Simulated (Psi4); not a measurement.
# wB97X/def2-SVP run of C2H3ClSi (SMILES ClC1=C[SiH2]1), part 2 of 2

Psi4 1.11. Earlier steps stand in the parts before.

### 3 The distorted shape: the energy at wB97X/def2-SVP

Contents of calc.py:

```python
import psi4

psi4.set_memory('2200 MB')
psi4.set_num_threads(1)
psi4.core.set_output_file('c2h3clsi.out', False)

geom = psi4.geometry("""
Cl
C 1 1.700178
C 2 1.326522 1 135.75685
Si 2 1.803695 3 69.15107 1 -179.99348
H 3 1.9474 2 137.03582 1 -0.01735
H 4 1.482168 2 121.61847 3 -104.00628
H 4 1.482195 6 111.42705 2 154.5628
units angstrom
symmetry c1
no_reorient
no_com
""")

psi4.set_options({
    'basis': 'def2-SVP',
    'reference': 'rks',
    'puream': True,
    'e_convergence': 1e-09,
    'd_convergence': 1e-08,
    'scf_type': 'pk',
    'dft_radial_points': 99,
    'dft_spherical_points': 590,
})

e, wfn = psi4.energy('wb97x', return_wfn=True)
psi4.oeprop(wfn, 'MULLIKEN_CHARGES', 'QUADRUPOLE', 'DIPOLE')
print(f'wb97x energy: {e:.10f} Eh')
```

Started as:

```sh
python calc.py
```

c2h3clsi.out:

```text
=> Loading Basis Set <=

    Name: DEF2-SVP
    Role: ORBITAL
    Keyword: BASIS

         ---------------------------------------------------------
                                   SCF
                              RKS Reference
                        1 Threads,   2098 MiB Core
         ---------------------------------------------------------

  ==> Geometry <==

    Molecular point group: c1
    Full point group: C1

    Geometry (in Angstrom), charge = 0, multiplicity = 1:

       Center              X                  Y                   Z               Mass
    ------------   -----------------  -----------------  -----------------  -----------------
         CL          -0.000061514893    -0.111176197574    -1.736087429900    34.968852682000
         C           -0.000061514893    -0.111176197574    -0.035909429900    12.000000000000
         C           -0.000061514893    -1.036696987278     0.914391514174    12.000000000000
         SI           0.000130297927     0.648470127400     1.600016325501    27.976926534650
         H           -0.000463420434    -2.981784169863     1.009272758975     1.007825032230
         H           -1.224401888326     1.252892698113     2.176224847712     1.007825032230
         H            1.224847574652     1.252599649348     2.176208247370     1.007825032230

  Running in c1 symmetry.

  Rotational constants: A =      0.46839  B =      0.08221  C =      0.07173 [cm^-1]
  Rotational constants: A =  14041.91232  B =   2464.53125  C =   2150.49503 [MHz]
  Nuclear repulsion =  177.189741134693378

  Charge       = 0
  Multiplicity = 1
  Electrons    = 46
  Nalpha       = 23
  Nbeta        = 23

  ==> Algorithm <==

  SCF Algorithm Type is PK.
  DIIS enabled.
  MOM disabled.
  Fractional occupation disabled.
  Guess Type is SAD.
  Energy threshold   = 1.00e-09
  Density threshold  = 1.00e-08
  Integral threshold = 1.00e-12

  ==> Primary Basis <==

  Basis Set: DEF2-SVP
    Blend: DEF2-SVP
    Number of shells: 37
    Number of basis functions: 79
    Number of Cartesian functions: 83
    Spherical Harmonics?: true
    Max angular momentum: 2

  ==> DFT Potential <==

   => LibXC <=

    Version 7.1.2

   => Composite Functional: WB97X <=

    wB97X Hyb-GGA Exchange-Correlation Functional

    Deriv               =              1
    GGA                 =           TRUE
    Meta                =          FALSE

    Exchange Hybrid     =           TRUE
    MP2 Hybrid          =          FALSE

   => Exchange-Correlation Functionals <=

    1.0000   wB97X range-separated functional

   => Exact (HF) Exchange <=

    0.8423            HF,LR [omega = 0.3000]
    0.1577               HF

   => LibXC Density Thresholds  <==

    XC_HYB_GGA_XC_WB97X:  1.00E-14

   => Molecular Quadrature <=

    Radial Scheme          =       TREUTLER
    Pruning Scheme         =           NONE
    Nuclear Scheme         =       TREUTLER

    Blocking Scheme        =         OCTREE
    BS radius alpha        =              1
    Pruning alpha          =              1
    Radial Points          =             99
    Spherical Points       =            590
    Total Points           =         387835
    Total Blocks           =           2824
    Max Points             =            256
    Max Functions          =             77
    Weights Tolerance      =       1.00E-15

  ==> Integral Setup <==

  Using in-core PK algorithm.
   Calculation information:
      Number of atoms:                   7
      Number of AO shells:              37
      Number of primitives:             75
      Number of atomic orbitals:        83
      Number of basis functions:        79

      Integral cutoff                 1.00e-12
      Number of threads:                 1

  Performing in-core PK
  Using 14983140 doubles for integral storage.
  We computed 218334 shell quartets total.
  Whereas there are 247456 unique shell quartets.

  Computing range-separated integrals for PK
  We computed 218334 wK shell quartets total.
  Whereas there are 247456 wK unique shell quartets.

  ==> DiskJK: Disk-Based J/K Matrices <==

    J tasked:                  Yes
    K tasked:                  Yes
    wK tasked:                 Yes
    Omega:               3.000E-01
    Memory [MiB]:              883
    Schwarz Cutoff:          1E-12

  Cached 100.0% of DFT collocation blocks in 0.673 [GiB].

  Minimum eigenvalue in the overlap matrix is 2.4743733140E-03.
  Reciprocal condition number of the overlap matrix is 5.1003627986E-04.
    Using symmetric orthogonalization.

  ==> Pre-Iterations <==

  SCF Guess: Superposition of Atomic Densities via on-the-fly atomic UHF (no occupation information).

   -------------------------
    Irrep   Nso     Nmo
   -------------------------
     A         79      79
   -------------------------
    Total      79      79
   -------------------------

  ==> Iterations <==

                        Total Energy        Delta E     RMS |[F,P]|

   @RKS iter SAD:  -826.76452891280883   -8.26765e+02   0.00000e+00
   @RKS iter   1:  -827.03044848161051   -2.65920e-01   5.80728e-03 DIIS/ADIIS
   @RKS iter   2:  -827.03565385918716   -5.20538e-03   5.80448e-03 DIIS/ADIIS
   @RKS iter   3:  -827.16936785803318   -1.33714e-01   5.38853e-04 DIIS/ADIIS
   @RKS iter   4:  -827.17053934410956   -1.17149e-03   2.61668e-04 DIIS/ADIIS
   @RKS iter   5:  -827.17078664501037   -2.47301e-04   1.09391e-04 DIIS/ADIIS
   @RKS iter   6:  -827.17083831980472   -5.16748e-05   2.57772e-05 DIIS
   @RKS iter   7:  -827.17084561597767   -7.29617e-06   5.74322e-06 DIIS
   @RKS iter   8:  -827.17084622682034   -6.10843e-07   2.03938e-06 DIIS
   @RKS iter   9:  -827.17084628573764   -5.89173e-08   5.28635e-07 DIIS
   @RKS iter  10:  -827.17084629003944   -4.30180e-09   1.06234e-07 DIIS
   @RKS iter  11:  -827.17084629017938   -1.39948e-10   2.98891e-08 DIIS
   @RKS iter  12:  -827.17084629018711   -7.73070e-12   1.04403e-08 DIIS
   @RKS iter  13:  -827.17084629018927   -2.16005e-12   2.30685e-09 DIIS
  Energy and wave function converged.

  ==> Post-Iterations <==

   Electrons on quadrature grid:
      Ntotal   =   45.9999999417 ; deviation = -5.829e-08

    Orbital Energies [Eh]
    ---------------------

    Doubly Occupied:

       1A   -101.489556     2A    -66.148943     3A    -10.339286
       4A    -10.331584     5A     -9.562671     6A     -7.331567
       7A     -7.320711     8A     -7.319840     9A     -5.417341
      10A     -3.778186    11A     -3.776728    12A     -3.774936
      13A     -1.015346    14A     -0.921929    15A     -0.648987
      16A     -0.619090    17A     -0.530240    18A     -0.515021
      19A     -0.476262    20A     -0.462894    21A     -0.409445
      22A     -0.374385    23A     -0.353920

    Virtual:

      24A     -0.016475    25A      0.074151    26A      0.078211
      27A      0.136038    28A      0.152120    29A      0.199169
      30A      0.199781    31A      0.255846    32A      0.377329
      33A      0.402854    34A      0.454290    35A      0.470195
      36A      0.516529    37A      0.532051    38A      0.544227
      39A      0.565368    40A      0.586842    41A      0.611820
      42A      0.661952    43A      0.674316    44A      0.686677
      45A      0.688616    46A      0.728783    47A      0.785946
      48A      0.805287    49A      0.869848    50A      0.875642
      51A      0.877577    52A      0.895314    53A      0.944435
      54A      0.952686    55A      0.987342    56A      1.023653
      57A      1.068440    58A      1.078242    59A      1.165892
      60A      1.439228    61A      1.516185    62A      1.545282
      63A      1.595013    64A      1.607367    65A      1.654659
      66A      1.664038    67A      1.790246    68A      1.869678
      69A      1.902719    70A      1.902962    71A      2.011860
      72A      2.077003    73A      2.158801    74A      2.181232
      75A      2.319546    76A      2.356557    77A      2.463017
      78A      2.612963    79A      2.824677

    Final Occupation by Irrep:
              A
    DOCC [    23 ]
    NA   [    23 ]
    NB   [    23 ]

  @RKS Final Energy:  -827.17084629018927

   => Energetics <=

    Nuclear Repulsion Energy =            177.1897411346933779
    One-Electron Energy =               -1492.0814832331009256
    Two-Electron Energy =                 533.1696099896281567
    DFT Exchange-Correlation Energy =     -45.4487141814098408
    Empirical Dispersion Energy =           0.0000000000000000
    VV10 Nonlocal Energy =                  0.0000000000000000
    Total Energy =                       -827.1708462901892744

Computation Completed

Properties will be evaluated at   0.000000,   0.000000,   0.000000 [a0]

Properties computed using the SCF density matrix

 Multipole Moments:

 ------------------------------------------------------------------------------------
     Multipole            Electronic (a.u.)      Nuclear  (a.u.)        Total (a.u.)
 ------------------------------------------------------------------------------------

 L = 1.  Multiply by 2.5417464519 to convert [e a0] to [Debye]
 Dipole X            :         -0.0000146            0.0000425            0.0000279
 Dipole Y            :          0.6795007           -0.3305972            0.3489035
 Dipole Z            :         -6.2017593            6.6505899            0.4488306
 Magnitude           :                                                    0.5684915

 ------------------------------------------------------------------------------------

	total time  =         17 seconds =       0.28 minutes

Properties will be evaluated at   0.000000,   0.000000,   0.000000 [a0]
OEProp: No title given, name of density matrix used for the following properties is 'SCF density'

 Multipole Moments:

 ------------------------------------------------------------------------------------
     Multipole            Electronic (a.u.)      Nuclear  (a.u.)        Total (a.u.)
 ------------------------------------------------------------------------------------

 L = 1.  Multiply by 2.5417464519 to convert [e a0] to [Debye]
 Dipole X            :         -0.0000146            0.0000425            0.0000279
 Dipole Y            :          0.6795007           -0.3305972            0.3489035
 Dipole Z            :         -6.2017593            6.6505899            0.4488306
 Magnitude           :                                                    0.5684915

 L = 2.  Multiply by 1.3450342976 to convert [e a0^2] to [Debye ang]
 Quadrupole XX       :        -40.0631702           10.7110952          -29.3520750
 Quadrupole XY       :         -0.0113037            0.0117993            0.0004956
 Quadrupole XZ       :         -0.0174017            0.0174691            0.0000674
 Quadrupole YY       :       -115.2580925           88.0256737          -27.2324188
 Quadrupole YZ       :        -51.1743120           52.0890111            0.9146991
 Quadrupole ZZ       :       -393.7403681          366.3683980          -27.3719701
 Traceless XX        :        142.9573734         -144.3239605           -1.3665871
 Traceless YY        :         67.7624511          -67.0093819            0.7530692
 Traceless ZZ        :       -210.7198245          211.3333424            0.6135178

 ------------------------------------------------------------------------------------
  Mulliken Charges: (a.u.)
   Center  Symbol    Alpha    Beta     Spin     Total
       1    CL     8.53980  8.53980  0.00000 -0.07960
       2     C     3.02466  3.02466  0.00000 -0.04932
       3     C     3.09892  3.09892  0.00000 -0.19784
       4    SI     6.79078  6.79078  0.00000  0.41844
       5     H     0.47420  0.47420  0.00000  0.05160
       6     H     0.53582  0.53582  0.00000 -0.07164
       7     H     0.53582  0.53582  0.00000 -0.07164

   Total alpha = 23.00000, Total beta = 23.00000, Total charge = -0.00000
```

Standard output:

```text
wb97x energy: -827.1708462902 Eh
```

Run time: 18 s. Hardware: 1 thread of Intel Xeon Platinum 8259CL at 2.50GHz (Skylake/Cascade Lake), shared host; peak memory 1 GiB.

### 4 Results

This closing draws on all 2 parts.

Level: wB97X/def2-SVP.

| quantity | value |
| --- | --- |
| first shape: total energy | -827.30689 Eh |
| first shape: dipole moment | 1.27 D |
| first shape: HOMO energy | -10.05 eV |
| first shape: LUMO energy | 2.03 eV |
| first shape: HOMO–LUMO gap | 12.08 eV |
| first shape: largest force on an atom | 0.363 eV/Å |
| distorted shape: total energy | -827.17085 Eh |
| distorted shape: dipole moment | 1.44 D |
| distorted shape: HOMO energy | -9.63 eV |
| distorted shape: LUMO energy | -0.45 eV |
| distorted shape: HOMO–LUMO gap | 9.18 eV |
| energy change with the C3–H5 bond stretched from 1.082 to 1.947 Å | 3.702 eV |

What this shows: With the C3–H5 bond stretched from 1.082 to 1.947 Å the energy rises by 3.70 eV (357 kJ/mol). The first shape isn't relaxed at this level, so the change isn't measured from a minimum. A restricted reference can't describe the breaking bond well at this length. The largest force (first shape) is 0.36 eV/Å: the shape isn't a stationary point for this species at this level. Mulliken charges (distorted shape) run from -0.20 on C3 to +0.42 on Si4.
